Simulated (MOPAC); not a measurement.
**SiH4S2O (SMILES O[SiH2]SS) at MNDO**

Aim: the vertical ionisation energy of SiH4S2O at MNDO, from 2 runs. 

The results are computed with MOPAC 23.2.5.

8 further runs of the same task are left out: 2 that didn't finish, 6 set aside as unsound or not needed.

**1. The structure to begin with**

SiH4S2O: 8 atoms, total charge 0, spin state singlet. As SMILES, `O[SiH2]SS`. The shape was relaxed beforehand at MNDO. This is one conformer, not always the lowest.

Bond lengths: O1–Si2 1.638 Å, Si2–S3 2.091 Å, S3–S4 1.913 Å, O1–H5 0.930 Å, Si2–H6 1.379 Å, Si2–H7 1.373 Å, S4–H8 1.303 Å. Angles: O1–Si2–S3 110.0°, Si2–S3–S4 113.4°, O1–Si2–H6 110.0°, O1–Si2–H7 108.8°, S3–Si2–H6 106.7°, S3–Si2–H7 106.3°, Si2–O1–H5 126.8°, S3–S4–H8 101.6°, H6–Si2–H7 114.9°.

**2. The harmonic vibrations at MNDO**

Contents of job.mop:

```
force thermo(200,600,200) singlet mndo aux(precision=6) threads=1
frequencies of H4OS2Si
O[SiH2]SS
O      0.425244 +1     1.160600 +1    -1.443455 +1
Si     1.004592 +1     0.336788 +1    -0.151645 +1
S     -0.009914 +1    -1.479807 +1     0.053328 +1
S     -1.869957 +1    -1.269926 +1     0.449624 +1
H     -0.413545 +1     1.554162 +1    -1.523036 +1
H      0.774398 +1     1.052034 +1     1.004207 +1
H      2.320366 +1     0.019643 +1    -0.383162 +1
H     -2.025531 +1    -2.114177 +1     1.429687 +1
```

Started as:

```sh
$ mopac job.mop
```

job.out:

```text
MOPAC v23.2.5
MNDO CALCULATION RESULTS
[...]
           Empirical Formula: H4 O Si S2  =     8 atoms
      MOLECULAR POINT GROUP   :   C1
[...]
 DIPOLE           X         Y         Z       TOTAL
 POINT-CHG.    -0.398    -2.221    -0.791     2.391
 HYBRID         0.464     0.128    -1.010     1.119
 SUM            0.067    -2.093    -1.801     2.762
          GRADIENT NORM =   0.08743
[...]
          ZERO POINT ENERGY      28.259 KCAL/MOL
[...]
 FREQUENCY            27.84         O 1 -- Si2         +58.1% (999.0%)      0.0%
[...]
 FREQUENCY           116.42         S 3 -- S 4         +24.3% (117.2%)      0.4%
[...]
 FREQUENCY          2351.23         Si2 -- H 6         +98.6% ( 99.7%)    100.0%
[...]
 FREQUENCY          2377.67         Si2 -- H 7         +98.9% ( 99.5%)    100.0%
[...]
 FREQUENCY          2983.93         S 4 -- H 8         +99.9% (100.0%)    100.0%
[...]
 FREQUENCY          4138.51         O 1 -- H 5         +99.6% (100.0%)     99.9%
[...]
   TEMP. (K)   PARTITION FUNCTION   H.O.F.    ENTHALPY  HEAT CAPACITY ENTROPY
                                   KCAL/MOL   CAL/MOLE    CAL/K/MOL  CAL/K/MOL
 298.00  VIB.     0.1174D+03                  2594.6319    15.6309    18.1762
         ROT.     0.1771D+06                   888.2803     2.9808    26.9953
         INT.     0.2078D+08                  3482.9122    18.6117    45.1714
         TRA.     0.1150D+28                  1480.4672     4.9680    40.0599
         TOT.                      -80.425    4963.3794    23.5797    85.2313
 200.00  VIB.     0.2625D+02                  1269.6205    11.3229    12.8418
         ROT.     0.9738D+05                   596.1613     2.9808    25.8066
[...]
           FORCE CONSTANT IN CARTESIAN COORDINATES (Millidynes/A)
    ATOM   CHEMICAL       X               Y               Z
   NUMBER   SYMBOL  FORCE CONSTANT  FORCE CONSTANT  FORCE CONSTANT
      1       O        9.045435        1.163831        5.800715
      2      Si        7.434663        4.096178        5.497426
      3       S        0.949753        3.546147        3.601010
      4       S        4.663309        2.325360        3.703577
      5       H        3.972643        0.786047        5.269214
      6       H        0.755234        0.857043        2.302603
      7       H        0.714822        0.818007        2.422931
      8       H        3.981170        1.031959        0.604271
[...]
 * JOB ENDED NORMALLY *
[...]
```

Run time: 0.08 s. Hardware: 1 thread of Arm Neoverse V1, shared host.

**3. The doublet cation: a single-point energy at MNDO**

Contents of run.mop:

```
MNDO DOUBLET CHARGE=1 DISP 1SCF AUX(PRECISION=9) THREADS=1


O      0.425244 +1     1.160600 +1    -1.443455 +1
Si     1.004592 +1     0.336788 +1    -0.151645 +1
S     -0.009914 +1    -1.479807 +1     0.053328 +1
S     -1.869957 +1    -1.269926 +1     0.449624 +1
H     -0.413545 +1     1.554162 +1    -1.523036 +1
H      0.774398 +1     1.052034 +1     1.004207 +1
H      2.320366 +1     0.019643 +1    -0.383162 +1
H     -2.025531 +1    -2.114177 +1     1.429687 +1
```

Started as:

```sh
$ mopac run.mop
```

run.out:

```text
MOPAC v23.2.5
MNDO CALCULATION RESULTS
[...]
           Empirical Formula: H4 O Si S2  =     8 atoms
      MOLECULAR POINT GROUP   :   C1
[...]
     SCF FIELD WAS ACHIEVED
[...]
                              SUM =        126.02083 KCAL/MOL = FINAL HEAT OF FORMATION
          TOTAL ENERGY            =       -916.97217 EV
          ELECTRONIC ENERGY       =      -2368.54701 EV
          CORE-CORE REPULSION     =       1451.57484 EV
          COSMO AREA              =        131.99 SQUARE ANGSTROMS
          COSMO VOLUME            =        124.91 CUBIC ANGSTROMS
          IONIZATION POTENTIAL    =         16.343303 EV
          ALPHA SOMO LUMO (EV)    =        -16.343 -6.804
          BETA  SOMO LUMO (EV)    =        -16.415 -8.616
          NO. OF ALPHA ELECTRONS  =         13
          NO. OF BETA  ELECTRONS  =         12
          MOLECULAR WEIGHT        =        112.2365         POINT GROUP:  C1
[...]
                             CARTESIAN COORDINATES
   1    O        0.425244000     1.160600000    -1.443455000
   2   Si        1.004592000     0.336788000    -0.151645000
   3    S       -0.009914000    -1.479807000     0.053328000
   4    S       -1.869957000    -1.269926000     0.449624000
   5    H       -0.413545000     1.554162000    -1.523036000
   6    H        0.774398000     1.052034000     1.004207000
   7    H        2.320366000     0.019643000    -0.383162000
   8    H       -2.025531000    -2.114177000     1.429687000
           Empirical Formula: H4 O Si S2  =     8 atoms
      MOLECULAR POINT GROUP   :   C1
[...]
              NET ATOMIC CHARGES AND DIPOLE CONTRIBUTIONS
  ATOM NO.   TYPE          CHARGE      No. of ELECS.   s-Pop       p-Pop
    1          O          -0.616624        6.6166     1.78173     4.83489
    2         Si           1.564041        2.4360     1.03000     1.40596
    3          S          -0.180606        6.1806     1.87415     4.30645
    4          S           0.452701        5.5473     1.86596     3.68133
    5          H           0.242727        0.7573     0.75727
    6          H          -0.287197        1.2872     1.28720
    7          H          -0.234267        1.2343     1.23427
    8          H           0.059225        0.9408     0.94077
 DIPOLE           X         Y         Z       TOTAL
 POINT-CHG.    -1.455    -0.097     2.202     2.641
 HYBRID        -0.836    -0.291     0.519     1.026
 SUM           -2.291    -0.388     2.721     3.578
[...]
                    (S**2)  =    0.752723
[...]
 * JOB ENDED NORMALLY *
[...]
```

It took 0.04 s on 1 thread of Arm Neoverse V1, shared host.

**4. Outcome**

At MNDO:

```
                                          quantity           value
                    run 2, MNDO: heat of formation  -80.4 kcal/mol
           run 2, MNDO: lowest harmonic wavenumber         28 cm⁻¹
          run 2, MNDO: highest harmonic wavenumber       4139 cm⁻¹
                    run 2, MNDO: zero-point energy    118.2 kJ/mol
                      doublet cation: total energy    -33.69811 Eh
        doublet cation: HOMO energy (over α and β)       -16.34 eV
        doublet cation: LUMO energy (over α and β)        -8.62 eV
                 doublet cation: heat of formation  126.0 kcal/mol
                              doublet cation: ⟨S²⟩           0.753
vertical ionisation energy (to the doublet cation)        8.952 eV
```

**Reading.** Removing an electron at fixed nuclei costs 8.95 eV (206 kcal/mol). All 18 modes (run 2, MNDO) are real, though the softest (28 cm⁻¹) is within numerical noise.
